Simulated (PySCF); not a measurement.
# CH₈B₃NO: core binding energies at several levels of theory, part 3 of 4

PySCF 2.14.0. Atoms count from 0. Earlier steps stand in the parts before.

## 6. Core holes by ΔSCF: HF, X2C

What the job is given:

```
{"job": {"kind": "xps", "xc": "HF"}, "charge": 0, "multiplicity": 1}
B     -2.047559     0.734848    -0.310953
N     -1.044210     0.354376     0.569888
C     -0.501732    -0.970152     0.774598
B      0.997964    -1.176829     0.327339
O      1.646933    -0.186894    -0.289735
B      2.059750     0.896454    -0.952656
H     -2.351256     1.903661    -0.379268
H     -2.589621    -0.113528    -0.984150
H     -0.585272     1.073142     1.119783
H     -0.610493    -1.297928     1.827053
H     -1.104356    -1.695827     0.198357
H      1.583675    -2.218244     0.523485
H      2.597814     1.782854    -0.328200
H      1.900692     0.942044    -2.150638
```

Level: delta-SCF UKS HF, pcX-2 on the ionised atom, pcseg-1 elsewhere, spin-free X2C.

Log:

```text
ground state, core basis on atom 0 (B), 155 functions
  cycle   1  E = -245.96152618  |g| = 5.39e-01
  cycle   2  E = -246.03906047  |g| = 2.66e-01
  cycle   3  E = -246.05301393  |g| = 8.22e-02
  cycle   4  E = -246.05486964  |g| = 9.51e-03
  cycle   5  E = -246.05490525  |g| = 3.06e-03
  cycle   6  E = -246.05490897  |g| = 7.44e-04
  cycle   7  E = -246.05490935  |g| = 2.54e-04
  E(ground) = -246.05490935 Eh
hole in B 1s of atom 0
  cycle   1  E = -238.46987250  |g| = 1.15e+00
  cycle   2  E = -238.76142519  |g| = 4.99e-01
  cycle   3  E = -238.85907307  |g| = 1.49e-01
  cycle   4  E = -238.86893265  |g| = 4.46e-02
  cycle   5  E = -238.87028871  |g| = 1.90e-02
  cycle   6  E = -238.87129836  |g| = 1.75e-02
  cycle   7  E = -238.87241468  |g| = 1.73e-02
  cycle   8  E = -238.87281125  |g| = 1.74e-02
  cycle   9  E = -238.86969111  |g| = 1.58e-02
  cycle  10  E = -238.86288616  |g| = 3.52e-02
[... 30 cycles left out ...]
  cycle  41  E = -238.86546490  |g| = 1.96e-02
  cycle  42  E = -238.86548672  |g| = 1.91e-02
  cycle  43  E = -238.86533947  |g| = 1.70e-02
  cycle  44  E = -238.86449395  |g| = 1.58e-02
  cycle  45  E = -238.86455395  |g| = 1.63e-02
  cycle  46  E = -238.86471114  |g| = 1.61e-02
  cycle  47  E = -238.86476731  |g| = 1.54e-02
  cycle  48  E = -238.86452534  |g| = 1.47e-02
  cycle  49  E = -238.86198371  |g| = 1.86e-02
  cycle  50  E = -238.86582643  |g| = 1.58e-02
hole again with damping 0.5
  cycle   1  E = -238.46987250  |g| = 1.15e+00
  cycle   2  E = -238.76142519  |g| = 4.99e-01
  cycle   3  E = -238.86519545  |g| = 9.00e-02
  cycle   4  E = -238.86841153  |g| = 4.32e-02
  cycle   5  E = -238.86932404  |g| = 2.84e-02
  cycle   6  E = -238.87037771  |g| = 1.91e-02
  cycle   7  E = -238.87129345  |g| = 1.76e-02
  cycle   8  E = -238.87266611  |g| = 1.73e-02
  cycle   9  E = -238.87272309  |g| = 1.73e-02
  cycle  10  E = -238.86970973  |g| = 1.55e-02
[... 60 cycles left out ...]
  cycle  71  E = -238.86451754  |g| = 2.70e-02
  cycle  72  E = -238.86416081  |g| = 2.82e-02
  cycle  73  E = -238.86353537  |g| = 3.17e-02
  cycle  74  E = -238.86357183  |g| = 3.34e-02
  cycle  75  E = -238.86302549  |g| = 1.80e-02
  cycle  76  E = -238.86640469  |g| = 1.42e-02
  cycle  77  E = -238.86822948  |g| = 1.81e-02
  cycle  78  E = -238.86520170  |g| = 2.16e-02
  cycle  79  E = -238.86573417  |g| = 2.21e-02
  cycle  80  E = -238.86565707  |g| = 2.21e-02
hole again, all orbitals by overlap
  cycle   1  E = -238.46987250  |g| = 1.15e+00
  cycle   2  E = -238.76142519  |g| = 4.99e-01
  cycle   3  E = -238.86519545  |g| = 9.00e-02
  cycle   4  E = -238.86841153  |g| = 4.32e-02
  cycle   5  E = -238.86932404  |g| = 2.84e-02
  cycle   6  E = -238.87037771  |g| = 1.91e-02
  cycle   7  E = -238.87129345  |g| = 1.76e-02
  cycle   8  E = -238.87266611  |g| = 1.73e-02
  cycle   9  E = -238.87272309  |g| = 1.73e-02
  cycle  10  E = -238.86970973  |g| = 1.55e-02
[... 60 cycles left out ...]
  cycle  71  E = -238.86451754  |g| = 2.70e-02
  cycle  72  E = -238.86416081  |g| = 2.82e-02
  cycle  73  E = -238.86353537  |g| = 3.17e-02
  cycle  74  E = -238.86357183  |g| = 3.34e-02
  cycle  75  E = -238.86302549  |g| = 1.80e-02
  cycle  76  E = -238.86640469  |g| = 1.42e-02
  cycle  77  E = -238.86822948  |g| = 1.81e-02
  cycle  78  E = -238.86520170  |g| = 2.16e-02
  cycle  79  E = -238.86573417  |g| = 2.21e-02
  cycle  80  E = -238.86565707  |g| = 2.21e-02
  E(ion) = -238.86565707 Eh   <S^2> = 0.8125   hole on atom = 1.000   binding energy = 195.630 eV
ground state, core basis on atom 1 (N), 155 functions
  cycle   1  E = -246.07301263  |g| = 2.97e-02
  cycle   2  E = -246.07309048  |g| = 5.38e-03
  cycle   3  E = -246.07309552  |g| = 3.17e-03
  cycle   4  E = -246.07309751  |g| = 3.12e-04
  E(ground) = -246.07309751 Eh
hole in N 1s of atom 1
  cycle   1  E = -230.50331210  |g| = 1.85e+00
  cycle   2  E = -230.91869783  |g| = 1.03e+00
  cycle   3  E = -231.19910326  |g| = 1.09e-01
  cycle   4  E = -231.20359910  |g| = 2.23e-02
  cycle   5  E = -231.20417588  |g| = 1.14e-02
  cycle   6  E = -231.20438232  |g| = 4.66e-03
  cycle   7  E = -231.20441593  |g| = 1.85e-03
  cycle   8  E = -231.20442111  |g| = 6.76e-04
  cycle   9  E = -231.20442158  |g| = 2.63e-04
  E(ion) = -231.20442158 Eh   <S^2> = 0.7770   hole on atom = 1.000   binding energy = 404.597 eV
ground state, core basis on atom 2 (C), 155 functions
  cycle   1  E = -246.06099773  |g| = 2.83e-02
  cycle   2  E = -246.06107604  |g| = 8.78e-03
  cycle   3  E = -246.06109001  |g| = 3.54e-03
  cycle   4  E = -246.06109266  |g| = 3.36e-04
  E(ground) = -246.06109266 Eh
hole in C 1s of atom 2
  cycle   1  E = -234.81115756  |g| = 1.49e+00
  cycle   2  E = -235.16507685  |g| = 7.67e-01
  cycle   3  E = -235.35780056  |g| = 1.11e-01
  cycle   4  E = -235.36295029  |g| = 2.57e-02
  cycle   5  E = -235.36348609  |g| = 1.63e-02
  cycle   6  E = -235.36386169  |g| = 9.23e-03
  cycle   7  E = -235.36406958  |g| = 3.19e-03
  cycle   8  E = -235.36409193  |g| = 1.22e-03
  cycle   9  E = -235.36409413  |g| = 5.10e-04
  cycle  10  E = -235.36409452  |g| = 2.15e-04
  E(ion) = -235.36409452 Eh   <S^2> = 0.7852   hole on atom = 1.000   binding energy = 291.080 eV
ground state, core basis on atom 3 (B), 155 functions
  cycle   1  E = -246.05737126  |g| = 2.69e-02
  cycle   2  E = -246.05747371  |g| = 5.42e-03
  cycle   3  E = -246.05747977  |g| = 2.49e-03
  cycle   4  E = -246.05748125  |g| = 4.34e-04
  E(ground) = -246.05748125 Eh
hole in B 1s of atom 3
  cycle   1  E = -238.41656289  |g| = 1.15e+00
  cycle   2  E = -238.69804871  |g| = 4.92e-01
  cycle   3  E = -238.79828134  |g| = 1.40e-01
  cycle   4  E = -238.80658653  |g| = 4.14e-02
  cycle   5  E = -238.80754202  |g| = 1.52e-02
  cycle   6  E = -238.80795795  |g| = 9.24e-03
  cycle   7  E = -238.80822444  |g| = 6.30e-03
  cycle   8  E = -238.80839381  |g| = 4.77e-03
  cycle   9  E = -238.80851935  |g| = 3.44e-03
  cycle  10  E = -238.80861210  |g| = 2.00e-03
  cycle  11  E = -238.80864533  |g| = 6.99e-04
  cycle  12  E = -238.80864764  |g| = 2.73e-04
  E(ion) = -238.80864764 Eh   <S^2> = 0.8177   hole on atom = 1.000   binding energy = 197.251 eV
ground state, core basis on atom 4 (O), 155 functions
  cycle   1  E = -246.09383071  |g| = 3.64e-02
  cycle   2  E = -246.09395379  |g| = 7.23e-03
  cycle   3  E = -246.09396148  |g| = 4.63e-03
  cycle   4  E = -246.09396478  |g| = 3.87e-04
  E(ground) = -246.09396478 Eh
hole in O 1s of atom 4
  cycle   1  E = -225.49345487  |g| = 2.21e+00
  cycle   2  E = -226.04350562  |g| = 1.13e+00
  cycle   3  E = -226.30583114  |g| = 9.40e-02
  cycle   4  E = -226.30848849  |g| = 1.92e-02
  cycle   5  E = -226.30880616  |g| = 8.53e-03
  cycle   6  E = -226.30887369  |g| = 2.77e-03
  cycle   7  E = -226.30888081  |g| = 8.40e-04
  cycle   8  E = -226.30888148  |g| = 2.23e-04
  E(ion) = -226.30888148 Eh   <S^2> = 0.7660   hole on atom = 1.000   binding energy = 538.380 eV
ground state, core basis on atom 5 (B), 155 functions
  cycle   1  E = -246.05666190  |g| = 4.87e-02
  cycle   2  E = -246.05690412  |g| = 3.12e-02
  cycle   3  E = -246.05707017  |g| = 2.49e-03
  cycle   4  E = -246.05707220  |g| = 4.19e-04
  E(ground) = -246.05707220 Eh
hole in B 1s of atom 5
  cycle   1  E = -238.41090541  |g| = 1.14e+00
  cycle   2  E = -238.67833946  |g| = 4.93e-01
  cycle   3  E = -238.78217292  |g| = 1.53e-01
  cycle   4  E = -238.79298654  |g| = 4.31e-02
  cycle   5  E = -238.79427317  |g| = 1.76e-02
  cycle   6  E = -238.79491869  |g| = 1.21e-02
  cycle   7  E = -238.79537115  |g| = 9.03e-03
  cycle   8  E = -238.79572525  |g| = 7.53e-03
  cycle   9  E = -238.79613098  |g| = 6.22e-03
  cycle  10  E = -238.79652560  |g| = 4.88e-03
  cycle  11  E = -238.79676800  |g| = 3.11e-03
  cycle  12  E = -238.79684500  |g| = 1.40e-03
  cycle  13  E = -238.79685694  |g| = 4.24e-04
  E(ion) = -238.79685694 Eh   <S^2> = 0.9229   hole on atom = 1.000   binding energy = 197.561 eV
```

Run time: 64 s. Hardware: 1 thread of Arm Neoverse V1, shared host; peak memory 0.64 GiB.

Why it failed: The run did not converge. Numbers from the part that failed are no properties of the molecule.

## 7. Core-electron binding energies: SCAN, X2C

Same as in step 6 but for these lines:

```diff
@@ -1,2 +1,2 @@
-{"job": {"kind": "xps", "xc": "HF"}, "charge": 0, "multiplicity": 1}
+{"job": {"kind": "xps", "basis": "pcX-1"}, "charge": 0, "multiplicity": 1}
 B     -2.047559     0.734848    -0.310953
```

Level: delta-SCF UKS SCAN, pcX-1 on the ionised atom, pcseg-1 elsewhere, spin-free X2C.

Log:

```text
ground state, core basis on atom 0 (B), 134 functions
  cycle   1  E = -247.38724828  |g| = 6.35e-01
  cycle   2  E = -247.15932850  |g| = 1.25e+00
  cycle   3  E = -247.46693248  |g| = 1.86e-01
  cycle   4  E = -247.47465727  |g| = 4.11e-02
  cycle   5  E = -247.47500333  |g| = 2.22e-02
  cycle   6  E = -247.47511495  |g| = 7.70e-03
  cycle   7  E = -247.47512948  |g| = 1.25e-03
  cycle   8  E = -247.47512908  |g| = 6.42e-04
  cycle   9  E = -247.47512852  |g| = 9.28e-05
  E(ground) = -247.48849537 Eh
hole in B 1s of atom 0
  cycle   1  E = -239.89213591  |g| = 1.16e+00
  cycle   2  E = -238.05155996  |g| = 1.71e+00
  cycle   3  E = -240.05430803  |g| = 6.07e-01
  cycle   4  E = -240.23586693  |g| = 3.34e-01
  cycle   5  E = -240.27508515  |g| = 2.16e-01
  cycle   6  E = -240.29756840  |g| = 5.26e-02
  cycle   7  E = -240.29883472  |g| = 3.40e-02
  cycle   8  E = -240.29961827  |g| = 1.33e-02
  cycle   9  E = -240.30006473  |g| = 9.65e-03
  cycle  10  E = -240.30036956  |g| = 5.72e-03
  cycle  11  E = -240.30049763  |g| = 3.26e-03
  cycle  12  E = -240.30052156  |g| = 1.29e-03
  cycle  13  E = -240.30052415  |g| = 4.17e-04
  E(ion) = -240.31421563 Eh   <S^2> = 0.9203   hole on atom = 1.000   binding energy = 195.222 eV
ground state, core basis on atom 1 (N), 134 functions
  cycle   1  E = -247.47554914  |g| = 3.36e-02
  cycle   2  E = -247.47505464  |g| = 5.59e-02
  cycle   3  E = -247.47572004  |g| = 5.43e-03
  cycle   4  E = -247.47572689  |g| = 2.18e-03
  cycle   5  E = -247.47572774  |g| = 2.43e-04
  E(ground) = -247.48646689 Eh
hole in N 1s of atom 1
  cycle   1  E = -231.87990303  |g| = 1.86e+00
  cycle   2  E = -231.23529459  |g| = 2.06e+00
  cycle   3  E = -232.52946698  |g| = 3.87e-01
  cycle   4  E = -232.57711147  |g| = 8.46e-02
  cycle   5  E = -232.57910568  |g| = 5.46e-02
  cycle   6  E = -232.58020972  |g| = 1.84e-02
  cycle   7  E = -232.58034197  |g| = 4.82e-03
  cycle   8  E = -232.58035327  |g| = 1.08e-03
  cycle   9  E = -232.58035430  |g| = 4.68e-04
  E(ion) = -232.59066518 Eh   <S^2> = 0.7653   hole on atom = 1.000   binding energy = 405.335 eV
ground state, core basis on atom 2 (C), 134 functions
  cycle   1  E = -247.47376360  |g| = 4.38e-02
  cycle   2  E = -247.47317043  |g| = 6.63e-02
  cycle   3  E = -247.47412728  |g| = 8.57e-03
  cycle   4  E = -247.47413825  |g| = 5.16e-03
  cycle   5  E = -247.47414538  |g| = 5.69e-04
  cycle   6  E = -247.47414591  |g| = 1.45e-04
  E(ground) = -247.48686923 Eh
hole in C 1s of atom 2
  cycle   1  E = -236.20717778  |g| = 1.51e+00
  cycle   2  E = -235.18839503  |g| = 2.01e+00
  cycle   3  E = -236.67621526  |g| = 4.39e-01
  cycle   4  E = -236.72128382  |g| = 3.32e-01
  cycle   5  E = -236.76579952  |g| = 8.60e-02
  cycle   6  E = -236.76815406  |g| = 3.94e-02
  cycle   7  E = -236.76878483  |g| = 9.40e-03
  cycle   8  E = -236.76882693  |g| = 3.57e-03
  cycle   9  E = -236.76883836  |g| = 1.40e-03
  cycle  10  E = -236.76883936  |g| = 7.25e-04
  cycle  11  E = -236.76884056  |g| = 1.95e-04
  E(ion) = -236.78011058 Eh   <S^2> = 0.7684   hole on atom = 1.000   binding energy = 291.346 eV
ground state, core basis on atom 3 (B), 134 functions
  cycle   1  E = -247.47329513  |g| = 3.47e-02
  cycle   2  E = -247.47307067  |g| = 4.12e-02
  cycle   3  E = -247.47350664  |g| = 8.44e-03
  cycle   4  E = -247.47351713  |g| = 5.40e-03
  cycle   5  E = -247.47352430  |g| = 5.48e-04
  cycle   6  E = -247.47352512  |g| = 2.60e-04
  E(ground) = -247.48735510 Eh
hole in B 1s of atom 3
  cycle   1  E = -239.82801719  |g| = 1.16e+00
  cycle   2  E = -237.64683923  |g| = 1.91e+00
  cycle   3  E = -240.00033111  |g| = 5.95e-01
  cycle   4  E = -240.18756542  |g| = 3.28e-01
  cycle   5  E = -240.21816203  |g| = 2.01e-01
  cycle   6  E = -240.23292406  |g| = 6.52e-02
  cycle   7  E = -240.23506760  |g| = 2.84e-02
  cycle   8  E = -240.23550224  |g| = 9.50e-03
  cycle   9  E = -240.23558173  |g| = 6.13e-03
  cycle  10  E = -240.23562248  |g| = 3.32e-03
  cycle  11  E = -240.23564597  |g| = 1.37e-03
  cycle  12  E = -240.23564999  |g| = 3.60e-04
  E(ion) = -240.25002818 Eh   <S^2> = 0.8223   hole on atom = 1.000   binding energy = 196.938 eV
ground state, core basis on atom 4 (O), 134 functions
  cycle   1  E = -247.47833263  |g| = 3.51e-02
  cycle   2  E = -247.47784248  |g| = 6.03e-02
  cycle   3  E = -247.47847520  |g| = 6.94e-03
  cycle   4  E = -247.47848079  |g| = 2.51e-03
  cycle   5  E = -247.47848339  |g| = 1.93e-04
  E(ground) = -247.48786139 Eh
hole in O 1s of atom 4
  cycle   1  E = -226.83046367  |g| = 2.23e+00
  cycle   2  E = -226.30203075  |g| = 2.18e+00
  cycle   3  E = -227.56477093  |g| = 4.43e-01
  cycle   4  E = -227.58668168  |g| = 3.32e-01
  cycle   5  E = -227.64299371  |g| = 7.95e-02
  cycle   6  E = -227.64566891  |g| = 2.31e-02
  cycle   7  E = -227.64596198  |g| = 4.76e-03
  cycle   8  E = -227.64597146  |g| = 1.88e-03
  cycle   9  E = -227.64597355  |g| = 5.47e-04
  cycle  10  E = -227.64597368  |g| = 1.40e-04
  E(ion) = -227.65725361 Eh   <S^2> = 0.7610   hole on atom = 1.000   binding energy = 539.618 eV
ground state, core basis on atom 5 (B), 134 functions
  cycle   1  E = -247.47413747  |g| = 4.29e-02
  cycle   2  E = -247.47331598  |g| = 7.65e-02
  cycle   3  E = -247.47441020  |g| = 7.62e-03
  cycle   4  E = -247.47442091  |g| = 2.10e-03
  cycle   5  E = -247.47442252  |g| = 4.26e-04
  E(ground) = -247.48836113 Eh
hole in B 1s of atom 5
  cycle   1  E = -239.82803695  |g| = 1.15e+00
  cycle   2  E = -238.21045111  |g| = 1.77e+00
  cycle   3  E = -239.94807283  |g| = 7.15e-01
  cycle   4  E = -240.18828116  |g| = 2.87e-01
  cycle   5  E = -240.20218557  |g| = 2.32e-01
  cycle   6  E = -240.23542446  |g| = 5.70e-02
  cycle   7  E = -240.23726105  |g| = 3.21e-02
  cycle   8  E = -240.23730061  |g| = 3.70e-02
  cycle   9  E = -240.23843575  |g| = 8.97e-03
  cycle  10  E = -240.23852147  |g| = 7.39e-03
  cycle  11  E = -240.23857696  |g| = 1.81e-03
  cycle  12  E = -240.23858054  |g| = 1.16e-03
  cycle  13  E = -240.23858139  |g| = 2.42e-04
  E(ion) = -240.25262356 Eh   <S^2> = 1.0328   hole on atom = 1.000   binding energy = 196.894 eV
```

Run time: 36 s. Hardware: 1 thread of Arm Neoverse V1, shared host; peak memory 0.48 GiB.

The holes in one table. −ε is the ground-state orbital energy:

```csv
hole,stands for,environment,ΔSCF (eV),−ε (eV),⟨S²⟩
B1s on B0,B0,"boron bonded to N, 2 H",195.22 (doubtful),179.4,0.920
N1s on N1,N1,"nitrogen bonded to C, B, H",405.34,386.2,0.765
C1s on C2,C2,sp3 CH2 bonded to B and N,291.35,274.2,0.768
B1s on B3,B3,"boron bonded to C, O, H",196.94,181.1,0.822
O1s on O4,O4,oxygen bonded to 2 B,539.62,517.8,0.761
B1s on B5,B5,"boron bonded to O, 2 H",196.89 (doubtful),181.1,1.033
```

Doubtful: the ion did not converge, its hole moved, or its ⟨S²⟩ is well above 0.75.

[end of part 3 of 4]
